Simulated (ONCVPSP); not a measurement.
**Pseudopotential generation for Se: ONCV, PBE**

Aim: build the potential from the settings below, then test how well it stands in for the atom: other configurations, scattering, ghost states and the plane-wave cutoff that it needs.

Method: ONCVPSP 4.0.1.1 (patched build), PBE, scalar-relativistic.

## Step 1: The atom and the settings

The settings as typed:

```
element                 : selenium (Se, Z = 34)
type                    : optimised norm-conserving Vanderbilt (ONCV)
frozen core             : [Ne]
valence charge          : 24
reference configuration : 3s2 3p6 3d10 4s2 4p4
partial waves           : 3s+4s: rc 0.80 bohr, ncon 4, nbas 8, qcut 11.8 1/bohr, 2 projectors; 3p+4p: rc 1.15 bohr, ncon 4, nbas 8, qcut 10.1 1/bohr, 2 projectors; 3d: rc 0.60 bohr, ncon 5, nbas 8, qcut 13.8 1/bohr, 1 projector
local potential         : polynomial inside 0.60 bohr (lpopt 5, dvloc0 1 Ha)
core correction         : Teter function, fcfact 4.75, rcfact 1.5
```

## Step 2: The generation run

Se.dat reads:

```
# ATOM AND REFERENCE CONFIGURATION
# atsym  z   nc   nv     iexc    psfile
  Se 34.00    3    5        4      upf
#
#   n    l    f
    1    0    2.00
    2    0    2.00
    2    1    6.00
    3    0    2.00
    3    1    6.00
    3    2   10.00
    4    0    2.00
    4    1    4.00
#
# PSEUDOPOTENTIAL AND OPTIMIZATION
# lmax
    2
#
#   l,   rc,      ep,       ncon, nbas, qcut
    0    0.80    0.00    4    8   11.80
    1    1.15    0.00    4    8   10.10
    2    0.60    0.00    5    8   13.80
#
# LOCAL POTENTIAL
# lloc, lpopt,  rc(5),   dvloc0
    4    5    0.60    1.00
#
# VANDERBILT-KLEINMAN-BYLANDER PROJECTORs
# l, nproj, debl
    0    2    0.60
    1    2    3.50
    2    1    3.50
#
# MODEL CORE CHARGE
# icmod, fcfact, rcfact
    3    4.75    1.50
#
# LOG DERIVATIVE ANALYSIS
# epsh1, epsh2, depsh
   -9.00    5.00    0.04
#
# OUTPUT GRID
# rlmax, drl
    6.00    0.01
#
# TEST CONFIGURATIONS
# ncnf
    4
# nvcnf
#   n    l    f
    5
    3    0    2.00
    3    1    6.00
    3    2   10.00
    4    0    2.00
    4    1    3.00
#
    5
    3    0    2.00
    3    1    6.00
    3    2   10.00
    4    0    2.00
    4    1    2.00
#
    5
    3    0    2.00
    3    1    6.00
    3    2   10.00
    4    0    2.00
    4    1    1.00
#
    5
    3    0    2.00
    3    1    6.00
    3    2    9.00
    4    0    2.00
    4    1    5.00
#
```

On the command line:

```bash
oncvpsp.x < Se.dat > Se.out
```

What the program wrote to Se.out (without the consistency checks and plot data):

```text
ONCVPSP  (Optimized Norm-Conservinng Vanderbilt PSeudopotential)
scalar-relativistic version 4.0.1.1, modified

#   n    l    f        energy (Ha)
    1    0    2.00    -4.5955541E+02
    2    0    2.00    -5.9063462E+01
    2    1    6.00    -5.1949331E+01
    3    0    2.00    -7.8464607E+00
    3    1    6.00    -5.6219110E+00
    3    2   10.00    -1.9523039E+00
    4    0    2.00    -6.3530042E-01
    4    1    4.00    -2.3929200E-01

Reference configufation results
  iterations    24
  all-electron total energy (Ha)   -2.42996348D+03

Begin loop to  construct optimized pseudo wave functions
and semi-local pseudopoentials for all angular momenta

Calculating optimized projector #   1

 for l=   0

    Fraction of norm inside rc  0.860610
    Optimizing pswf for qcut=  11.82 a_B^-1,  ecut=  69.85 Ha
    Residual kinetic energy error=  1.08D-03 Ha

    Energy error per electron        Cutoff
         Ha          eV             Ha
         0.01000     0.27211       54.73
         0.00100     0.02721       70.94
         0.00010     0.00272      257.23
         0.00001     0.00027      338.73

Calculating optimized projector #   2

 for l=   0

    Fraction of norm inside rc  0.045474
    Optimizing pswf for qcut=  11.82 a_B^-1,  ecut=  69.85 Ha
    Residual kinetic energy error=  4.26D-04 Ha

    Energy error per electron        Cutoff
         Ha          eV             Ha
         0.01000     0.27211       45.49
         0.00100     0.02721       64.02
         0.00010     0.00272      111.69
         0.00001     0.00027      283.25

Calculating optimized projector #   1

 for l=   1

    Fraction of norm inside rc  0.976138
    Optimizing pswf for qcut=  10.09 a_B^-1,  ecut=  50.94 Ha
    Residual kinetic energy error=  4.14D-04 Ha

    Energy error per electron        Cutoff
         Ha          eV             Ha
         0.01000     0.27211       40.74
         0.00100     0.02721       47.78
         0.00010     0.00272      105.47
         0.00001     0.00027      164.04

Calculating optimized projector #   2

 for l=   1

    Fraction of norm inside rc  0.066056
    Optimizing pswf for qcut=  10.09 a_B^-1,  ecut=  50.94 Ha
    Residual kinetic energy error=  1.89D-04 Ha

    Energy error per electron        Cutoff
         Ha          eV             Ha
         0.01000     0.27211       35.03
         0.00100     0.02721       44.86
         0.00010     0.00272       54.42
         0.00001     0.00027      157.87

Calculating optimized projector #   1

 for l=   2

    Fraction of norm inside rc  0.545460
    Optimizing pswf for qcut=  13.80 a_B^-1,  ecut=  95.21 Ha
    Residual kinetic energy error=  7.12D-01 Ha

    Energy error per electron        Cutoff
         Ha          eV             Ha
         0.01000     0.27211      559.15
         0.00100     0.02721      644.34
         0.00010     0.00272      702.93
         0.00001     0.00027      884.37

Construct Vanderbilt / Kleinmman-Bylander projectors

B matrix Hermiticity error, ll=   0
   1   2    1.7673E-03

  Orthonormal projector coefficients  3.5177E+01  6.2636E+00

B matrix Hermiticity error, ll=   1
   1   2    8.6907E-04

  Orthonormal projector coefficients  1.5669E+01 -2.8986E+00

Model core correction analysis
  based on d2Exc/dn_idn_j

d2excae - all-electron derivatives

   -4.942159D-02   -4.654693D-02   -3.856143D-02   -3.450294D-03
   -1.832081D-03
   -4.654705D-02   -4.557935D-02   -3.822655D-02   -3.881524D-03
   -2.072153D-03
   -3.856172D-02   -3.822672D-02   -3.850248D-02   -5.797026D-03
   -3.022863D-03
   -3.450189D-03   -3.881382D-03   -5.796781D-03   -3.067197D-02
   -2.425275D-02
   -1.832076D-03   -2.072136D-03   -3.022811D-03   -2.425274D-02
   -2.415246D-02

d2excps - pseudofunction derivatives with no core correction

   -5.220553D-02   -4.629017D-02   -4.318642D-02   -4.042800D-03
   -2.034253D-03
   -4.629037D-02   -4.546421D-02   -4.129124D-02   -3.724141D-03
   -2.014096D-03
   -4.318696D-02   -4.129133D-02   -4.254557D-02   -6.236564D-03
   -3.292059D-03
   -4.042181D-03   -3.723984D-03   -6.236331D-03   -3.070620D-02
   -2.424694D-02
   -2.034265D-03   -2.014075D-03   -3.292015D-03   -2.424694D-02
   -2.414676D-02

rms 2nd derivative error    1.867421E-03

rmatch, rhocmatch    0.2745  193.4715

Teter function model core charge with specified parameters

d2excps - pseudofunction derivatives with core correction

   -4.401885D-02   -4.338983D-02   -3.967998D-02   -3.085824D-03
   -1.777132D-03
   -4.338976D-02   -4.414511D-02   -3.921829D-02   -3.374121D-03
   -1.888930D-03
   -3.968006D-02   -3.921844D-02   -3.914036D-02   -5.838956D-03
   -3.117191D-03
   -3.085705D-03   -3.373962D-03   -5.838716D-03   -3.059635D-02
   -2.421735D-02
   -1.777121D-03   -1.888908D-03   -3.117142D-03   -2.421735D-02
   -2.413598D-02

rms 2nd derivative error    1.509196E-03

Pseudoatom total energy -369.915424

Diagnostic tests using Vanderbilt-Kleinman-Bylander pseudopotentials
  1 or more projectors used as specified by nproj input data

   l    rcore       rmatch      e in        delta e   norm test  slope test

   0   0.8009584   0.8252772  -7.8464607  -0.0000323   1.0003518   1.0003725
   0   0.8009584   0.8252772  -0.6353004   0.0000557   1.0001736   1.0001505

   1   1.1536837   1.1887121  -5.6219110  -0.0000112   1.0003429   1.0003218
   1   1.1536837   1.1887121  -0.2392920   0.0000152   1.0000593   1.0000511

   2   0.6010448   0.6192939  -1.9523039   0.0000683   1.0000162   1.0000397

 Testing for bound ghosts
   n   l    E NL Schr. Eq   E Basis Diag.   E Cutoff

   1   0       -7.846493       -7.846451    410.26
   2   0       -0.635245       -0.198799    410.26

   2   1       -5.621922       -5.621916    229.21
   3   1       -0.239277       -0.110398    229.21

   3   2       -1.952236       -1.907432    712.95

 Testing for highly-localized positive-energy ghosts
       l    <radius>/rc     E Basis Diag.   E Cutoff

Test configuration 0

   n   l     f        eae           eps        diff
   1   0  2.0000 -459.55540933
   2   0  2.0000  -59.06346228
   2   1  6.0000  -51.94933099
   3   0  2.0000   -7.84646070   -7.84649295   -3.23D-05
   3   1  6.0000   -5.62191104   -5.62192220   -1.12D-05
   3   2 10.0000   -1.95230395   -1.95223561    6.83D-05
   4   0  2.0000   -0.63530042   -0.63524474    5.57D-05
   4   1  4.0000   -0.23929200   -0.23927684    1.52D-05

    Total energies and differences
      AE_ref= -2.42996348D+03  AE_tst= -2.42996348D+03  dif=  0.00D+00
      PS_ref= -3.69915424D+02  PS_tst= -3.69915424D+02  dif= -2.73D-12
      PSP excitation error=  2.73D-12

Test configuration 1

   n   l     f        eae           eps        diff
   1   0  2.0000 -459.94626711
   2   0  2.0000  -59.45124352
   2   1  6.0000  -52.33751397
   3   0  2.0000   -8.23244357   -8.23239316    5.04D-05
   3   1  6.0000   -6.00783338   -6.00770206    1.31D-04
   3   2 10.0000   -2.33760164   -2.33750394    9.77D-05
   4   0  2.0000   -0.98705246   -0.98698953    6.29D-05
   4   1  3.0000   -0.56618812   -0.56616257    2.55D-05

    Total energies and differences
      AE_ref= -2.42996348D+03  AE_tst= -2.42956493D+03  dif=  3.99D-01
      PS_ref= -3.69915424D+02  PS_tst= -3.69516830D+02  dif=  3.99D-01
      PSP excitation error= -4.36D-05

Test configuration 2

   n   l     f        eae           eps        diff
   1   0  2.0000 -460.40626776
   2   0  2.0000  -59.90500246
   2   1  6.0000  -52.79205652
   3   0  2.0000   -8.68249154   -8.68233079    1.61D-04
   3   1  6.0000   -6.45771085   -6.45731307    3.98D-04
   3   2 10.0000   -2.78616712   -2.78604475    1.22D-04
   4   0  2.0000   -1.38307407   -1.38300351    7.06D-05
   4   1  2.0000   -0.93578866   -0.93574339    4.53D-05

    Total energies and differences
      AE_ref= -2.42996348D+03  AE_tst= -2.42881713D+03  dif=  1.15D+00
      PS_ref= -3.69915424D+02  PS_tst= -3.68768955D+02  dif=  1.15D+00
      PSP excitation error= -1.26D-04

Test configuration 3

   n   l     f        eae           eps        diff
   1   0  2.0000 -460.92534538
   2   0  2.0000  -60.41417354
   2   1  6.0000  -53.30244946
   3   0  2.0000   -9.18567668   -9.18537594    3.01D-04
   3   1  6.0000   -6.96057891   -6.95976585    8.13D-04
   3   2 10.0000   -3.28692252   -3.28677877    1.44D-04
   4   0  2.0000   -1.81255605   -1.81247426    8.18D-05
   4   1  1.0000   -1.33821102   -1.33812769    8.33D-05

    Total energies and differences
      AE_ref= -2.42996348D+03  AE_tst= -2.42768273D+03  dif=  2.28D+00
      PS_ref= -3.69915424D+02  PS_tst= -3.67634438D+02  dif=  2.28D+00
      PSP excitation error= -2.40D-04

Test configuration 4

   n   l     f        eae           eps        diff
   1   0  2.0000 -460.07037190
   2   0  2.0000  -59.63495537
   2   1  6.0000  -52.51654875
   3   0  2.0000   -8.29030656   -8.29674820   -6.44D-03
   3   1  6.0000   -6.05702329   -6.05095590    6.07D-03
   3   2  9.0000   -2.37552695   -2.37520681    3.20D-04
   4   0  2.0000   -0.71757610   -0.71791223   -3.36D-04
   4   1  5.0000   -0.28644494   -0.28639900    4.59D-05

    Total energies and differences
      AE_ref= -2.42996348D+03  AE_tst= -2.42806456D+03  dif=  1.90D+00
      PS_ref= -3.69915424D+02  PS_tst= -3.68016102D+02  dif=  1.90D+00
      PSP excitation error= -4.01D-04
```

Wall time 4.9 s (1 thread of Neoverse-N1, shared host).

Partial waves on a coarse radial grid (AE all-electron, PS pseudo):

```tsv
r (bohr)	3p AE	3p PS	3d AE	3d PS
0.057	-0.5446	0.0412	0.0621	0.0212
0.115	-0.7417	0.1615	0.2850	0.1299
0.172	-0.3983	0.3423	0.5696	0.3238
0.230	0.1513	0.5664	0.8363	0.6304
0.288	0.6662	0.8033	1.0386	1.0174
0.345	1.0441	1.0209	1.1677	1.2862
0.402	1.2792	1.2004	1.2342	1.3368
0.460	1.3922	1.3277	1.2508	1.2813
0.518	1.4086	1.3911	1.2294	1.2317
0.575	1.3609	1.3920	1.1834	1.1834
0.632	1.2738	1.3396	1.1217	1.1216
0.690	1.1631	1.2433	1.0496	1.0496
0.747	1.0454	1.1212	0.9747	0.9747
0.805	0.9252	0.9840	0.8976	0.8976
0.862	0.8119	0.8499	0.8232	0.8232
0.920	0.7048	0.7241	0.7505	0.7506
0.977	0.6091	0.6164	0.6830	0.6830
1.035	0.5221	0.5236	0.6186	0.6187
1.092	0.4467	0.4466	0.5601	0.5601
1.150	0.3795	0.3794	0.5051	0.5051
1.208	0.3214	0.3213	0.4549	0.4549
1.265	0.2722	0.2721	0.4099	0.4099
1.322	0.2301	0.2300	0.3689	0.3689
1.380	0.1934	0.1933	0.3311	0.3311
1.438	0.1624	0.1623	0.2970	0.2970
1.495	0.1365	0.1364	0.2667	0.2667
```

Densities times 4π (e/bohr³); a dash where the program caps the true core:

```tsv
r (bohr)	pseudo valence	true core	model core
0.057	27.65	–	864.5
0.172	84.53	–	524.3
0.288	198.3	147	180
0.402	187.8	12.7	31.15
0.518	116	0.9643	1.543
0.632	67.18	0.07499	0.003748
0.747	34.46	0.005709	0.007737
0.862	16.99	0.0004404	0.0005184
0.977	8.859	3.425e-05	0.0002156
1.092	5.208	2.716e-06	8.133e-05
1.208	3.454	2.155e-07	7.146e-06
1.322	2.551	0	0
1.438	2.001	0	0
```

## Step 3: The configuration tests of the same run

The tests as a table, with energies relative to 3s2 3p6 3d10 4s2 4p4.

| valence configuration | charge | ΔE all-electron (eV) | error AE − PS (meV) |
| --- | --- | --- | --- |
| 3s2 3p6 3d10 4s2 4p3 | +1 | 10.845 | -1.2 |
| 3s2 3p6 3d10 4s2 4p2 | +2 | 31.194 | -3.4 |
| 3s2 3p6 3d10 4s2 4p1 | +3 | 62.062 | -6.5 |
| 3s2 3p6 3d9 4s2 4p5 | 0 | 51.672 | -11 |

## Step 4: Does it scatter like the atom?

Taken from the files of the generation run. The phase is arctan(r·R′/R) of the radial function R, unwrapped, with energies in Ha. A pole is an energy at which the radial function vanishes at the test radius. The pseudo phase is shifted by a multiple of π to meet the all-electron one at the reference energy. Levels narrower than the energy grid can be missing from the poles. The last column is the largest difference on the grid between −0.5 and +0.5 Ha.

| channel | radius (bohr) | reference (Ha) | poles AE | poles PS | window around the reference with phases within 0.05 rad (Ha) | largest difference near zero (rad) |
| --- | --- | --- | --- | --- | --- | --- |
| s | 0.81 | -0.64 | -4.47 | -4.47 | the whole range | 0.000 |
| p | 1.17 | -0.24 | -5.22 | -5.22 | the whole range | 0.000 |
| d | 0.61 | -1.95 | none | none | the whole range | 0.002 |

Phases (rad) along the scan:

```tsv
E (Ha)	d AE	d PS	s AE	s PS
-8.96	0.572	0.583	2.132	2.132
-8.24	0.454	0.466	1.953	1.953
-7.52	0.311	0.323	1.830	1.830
-6.80	0.143	0.153	1.742	1.742
-6.08	-0.048	-0.039	1.676	1.676
-5.36	-0.251	-0.245	1.623	1.623
-4.64	-0.451	-0.447	1.580	1.580
-3.92	-0.634	-0.632	1.542	1.542
-3.20	-0.792	-0.792	1.509	1.509
-2.48	-0.925	-0.925	1.479	1.479
-1.76	-1.035	-1.035	1.450	1.450
-1.04	-1.126	-1.126	1.422	1.422
-0.32	-1.202	-1.201	1.393	1.393
0.40	-1.265	-1.264	1.364	1.364
1.12	-1.320	-1.317	1.334	1.334
1.84	-1.366	-1.362	1.300	1.300
2.56	-1.407	-1.402	1.264	1.264
3.28	-1.444	-1.437	1.222	1.222
4.00	-1.476	-1.468	1.173	1.173
4.72	-1.506	-1.497	1.115	1.114
```

## Step 5: Plane-wave cutoff and ghosts

Read off the output, the cutoffs (Ha) at which the residual kinetic energy of the hardest occupied pseudo-wave falls to 1 and 0.1 mHa per electron: 644 Ha and 703 Ha.

The program's own ghost test: no bound ghost flagged; no localised positive-energy state flagged.

Cutoff (Ha) at which the first wave of each channel reaches a given error (Ha per electron):

```tsv
error	s	p	d
1.0e-02	54.7	40.7	559.1
3.2e-03	62.3	44.3	606.5
1.0e-03	70.9	47.8	644.3
3.2e-04	164.4	54.1	674.3
1.0e-04	257.2	105.5	702.9
3.2e-05	282.9	150.2	819.6
1.0e-05	338.7	164.0	884.4
```

## Step 6: Summary of results

| quantity | value |
| --- | --- |
| cutoffs for 1 and 0.1 mHa per electron, occupied waves | 644 Ha and 703 Ha |
| bound ghosts | none found |
| GHOST(+) flags | none at low energy |
| largest test error (AE − PS) | -11 meV, for 3s2 3p6 3d9 4s2 4p5 |
| largest phase difference near zero energy, channels read | 0.002 rad |
| rms error of d²Exc/dn², without and with the model core | 1.87 and 1.51 mHa |

In words: The worst unpolarised test, 3s2 3p6 3d9 4s2 4p5, is off by 11 meV on 51.7 eV; by total energies transferability rates as good. It counts as very hard, with 644 Ha needed at the looser tolerance. At the looser tolerance the 3d wave is the slowest; 3s needs 71 Ha. It is free of bound ghosts as far as tested. Near zero energy the phases of the channels with partial waves agree within 0.002 rad. These are tests on the free atom; a crystal test is still owed.
